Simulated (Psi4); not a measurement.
**C2H6Be (BeMe2): B2PLYP/6-311+G(d,p) (density fitting for correlation)**

Aim: the energy change on altering one bond length of C2H6Be (BeMe2) at B2PLYP/6-311+G** (density fitting for correlation), from 2 runs. 

Program for the calculation: Psi4 1.11.

## 1. The system as given

C2H6Be has 9 atoms, charge 0, and is taken as a singlet. As SMILES, `[CH3][Be][CH3]`. The shape comes from GFN2-xTB, which is rough for such elements, and wasn't checked as a minimum.

Bond lengths: Be1–C2 1.725 Å, Be1–C6 1.726 Å, C2–H3 1.090 Å, C2–H4 1.091 Å, C2–H5 1.091 Å, C6–H7 1.091 Å, C6–H8 1.091 Å, C6–H9 1.091 Å. Some angles: C2–Be1–C6 178.8°, Be1–C2–H3 114.4°, Be1–C2–H4 114.2°, Be1–C2–H5 113.7°, Be1–C6–H7 113.9°, Be1–C6–H8 113.8°, Be1–C6–H9 114.4°, H3–C2–H4 104.5°, H3–C2–H5 104.5°, H4–C2–H5 104.5°.

## 2. The energy at B2PLYP/6-311+G(d,p) (density fitting for correlation)

run_ase.py

```python
import numpy as np
from ase.calculators.psi4 import Psi4
from ase import Atoms

atoms = Atoms(['Be', 'C', 'H', 'H', 'H', 'C', 'H', 'H', 'H'], positions=[
    [0.008510, 0.018740, 0.000650],
    [-0.002660, -0.011300, 1.725210],
    [-0.430930, 0.877970, 2.187650],
    [0.985420, -0.104880, 2.177250],
    [-0.573860, -0.840100, 2.144860],
    [0.004860, 0.017210, -1.725380],
    [-0.992910, 0.014990, -2.165590],
    [0.500080, -0.848640, -2.166390],
    [0.501490, 0.876000, -2.178250],
])
calc = Psi4(atoms=atoms, method='b2plyp', basis='6-311+G**', memory='1600MB', num_threads=1, charge=0, multiplicity=1, label='c2h6be')
calc.psi4.set_options({'puream': True, 'e_convergence': 1e-09, 'd_convergence': 1e-08, 'scf_type': 'pk', 'dft_radial_points': 99, 'dft_spherical_points': 590, 'num_frozen_docc': 2})
atoms.calc = calc

print(f'energy: {atoms.get_potential_energy():.6f} eV')
```

Command:

```console
$ python run_ase.py
```

c2h6be.dat, shortened:

```text
[...]
  Running in c1 symmetry.
[...]
  Nuclear repulsion =   50.655536171900344
[...]
  Multiplicity = 1
[...]
  Nalpha       = 11
  Nbeta        = 11
[...]
    Number of basis functions: 102
[...]
   @RKS iter   1:   -93.94062350033197   -6.44030e-01   9.04354e-03 DIIS/ADIIS
[...]
   @RKS iter   9:   -94.36312451836137   -1.10887e-10   6.07034e-09 DIIS
[...]
    Orbital Energies [Eh]
    ---------------------
    Doubly Occupied:
       1A    -10.566305     2A    -10.566216     3A     -4.271694
       4A     -0.769549     5A     -0.767858     6A     -0.442152
       7A     -0.442059     8A     -0.435300     9A     -0.435200
      10A     -0.376361    11A     -0.343960
[...]
  @RKS Final Energy:   -94.36312451836137
   => Energetics <=
    Nuclear Repulsion Energy =             50.6555361719003443
    One-Electron Energy =                -225.6953274375484284
    Two-Electron Energy =                  88.3319257227610990
    DFT Exchange-Correlation Energy =      -7.6552589754743767
    Empirical Dispersion Energy =           0.0000000000000000
    VV10 Nonlocal Energy =                  0.0000000000000000
    Total Energy =                        -94.3631245183613743
[...]
 Multipole Moments:
 ------------------------------------------------------------------------------------
     Multipole            Electronic (a.u.)      Nuclear  (a.u.)        Total (a.u.)
 ------------------------------------------------------------------------------------
 L = 1.  Multiply by 2.5417464519 to convert [e a0] to [Debye]
 Dipole X            :          0.0341643           -0.0292109            0.0049533
 Dipole Y            :          0.0766824           -0.0667324            0.0099500
 Dipole Z            :          0.0028444           -0.0014620            0.0013825
 Magnitude           :                                                    0.0112004
[...]
```

On the terminal:

```text
energy: -2571.074355 eV
```

It took 18 s on 1 thread of AMD EPYC 7R43 (Zen 3), shared host; peak memory 0.76 GiB.

## 3. The distorted shape, same level

job.inp

```
memory 1600 mb

molecule {
  Be     0.014095     0.033760    -0.861643
  C     -0.002660    -0.011300     1.725210
  H     -0.430930     0.877970     2.187650
  H      0.985420    -0.104880     2.177250
  H     -0.573860    -0.840100     2.144860
  C      0.010445     0.032230    -2.587673
  H     -0.987325     0.030010    -3.027883
  H      0.505665    -0.833620    -3.028683
  H      0.507075     0.891020    -3.040543
  units angstrom
  symmetry c1
}

set globals {
  basis 6-311+G**
  puream true
  e_convergence 1e-09
  d_convergence 1e-08
  scf_type pk
  dft_radial_points 99
  dft_spherical_points 590
  num_frozen_docc 2
}

energy("b2plyp")
```

Command:

```console
$ psi4 job.inp job.out -n 1
```

job.out, shortened:

```text
[...]
  Running in c1 symmetry.
[...]
  Nuclear repulsion =   45.446832421262357
[...]
  Multiplicity = 1
[...]
  Nalpha       = 11
  Nbeta        = 11
[...]
    Number of basis functions: 102
[...]
   @RKS iter   1:   -93.80623886326231   -7.07437e-01   9.08414e-03 ADIIS/DIIS
[...]
   @RKS iter  10:   -94.27157530103004   -1.42819e-11   6.98432e-09 DIIS
[...]
    Orbital Energies [Eh]
    ---------------------
    Doubly Occupied:
       1A    -10.590665     2A    -10.586588     3A     -4.352429
       4A     -0.787455     5A     -0.744837     6A     -0.456352
       7A     -0.456283     8A     -0.422919     9A     -0.422681
      10A     -0.389032    11A     -0.275437
[...]
  @RKS Final Energy:   -94.27157530103004
   => Energetics <=
    Nuclear Repulsion Energy =             45.4468324212623571
    One-Electron Energy =                -215.0036226223349445
    Two-Electron Energy =                  82.8760639958569385
    DFT Exchange-Correlation Energy =      -7.5908490958143719
    Empirical Dispersion Energy =           0.0000000000000000
    VV10 Nonlocal Energy =                  0.0000000000000000
    Total Energy =                        -94.2715753010300404
[...]
 Multipole Moments:
 ------------------------------------------------------------------------------------
     Multipole            Electronic (a.u.)      Nuclear  (a.u.)        Total (a.u.)
 ------------------------------------------------------------------------------------
 L = 1.  Multiply by 2.5417464519 to convert [e a0] to [Debye]
 Dipole X            :          0.0415933           -0.0348896            0.0067037
 Dipole Y            :          0.0979975           -0.0820043            0.0159932
 Dipole Z            :         -1.5212201            0.8752884           -0.6459317
 Magnitude           :                                                    0.6461644
[...]
```

It took 18 s on 1 thread of AMD EPYC 7R43 (Zen 3), shared host; peak memory 0.72 GiB.

## 4. Results

Level: B2PLYP/6-311+G** (density fitting for correlation), 2 core orbitals frozen.

```
                                                          quantity         value
                                         first shape: total energy  -94.48524 Eh
                    first shape: HOMO energy (SCF part's orbitals)      -9.36 eV
                    first shape: LUMO energy (SCF part's orbitals)       0.18 eV
                  first shape: HOMO–LUMO gap (SCF part's orbitals)       9.54 eV
                                     distorted shape: total energy  -94.39620 Eh
                distorted shape: HOMO energy (SCF part's orbitals)      -7.50 eV
                distorted shape: LUMO energy (SCF part's orbitals)      -0.15 eV
              distorted shape: HOMO–LUMO gap (SCF part's orbitals)       7.35 eV
energy change with the Be1–C2 bond stretched from 1.725 to 2.587 Å      2.423 eV
```

One bond (distorted shape) is far stretched, which a spin-restricted single reference describes badly; perturbation theory on it can break down and give far too much correlation. With the Be1–C2 bond stretched from 1.725 to 2.587 Å the energy rises by 2.42 eV (234 kJ/mol). The first shape isn't relaxed at this level, so the change isn't measured from a minimum. A restricted reference can't describe the breaking bond well at this length.
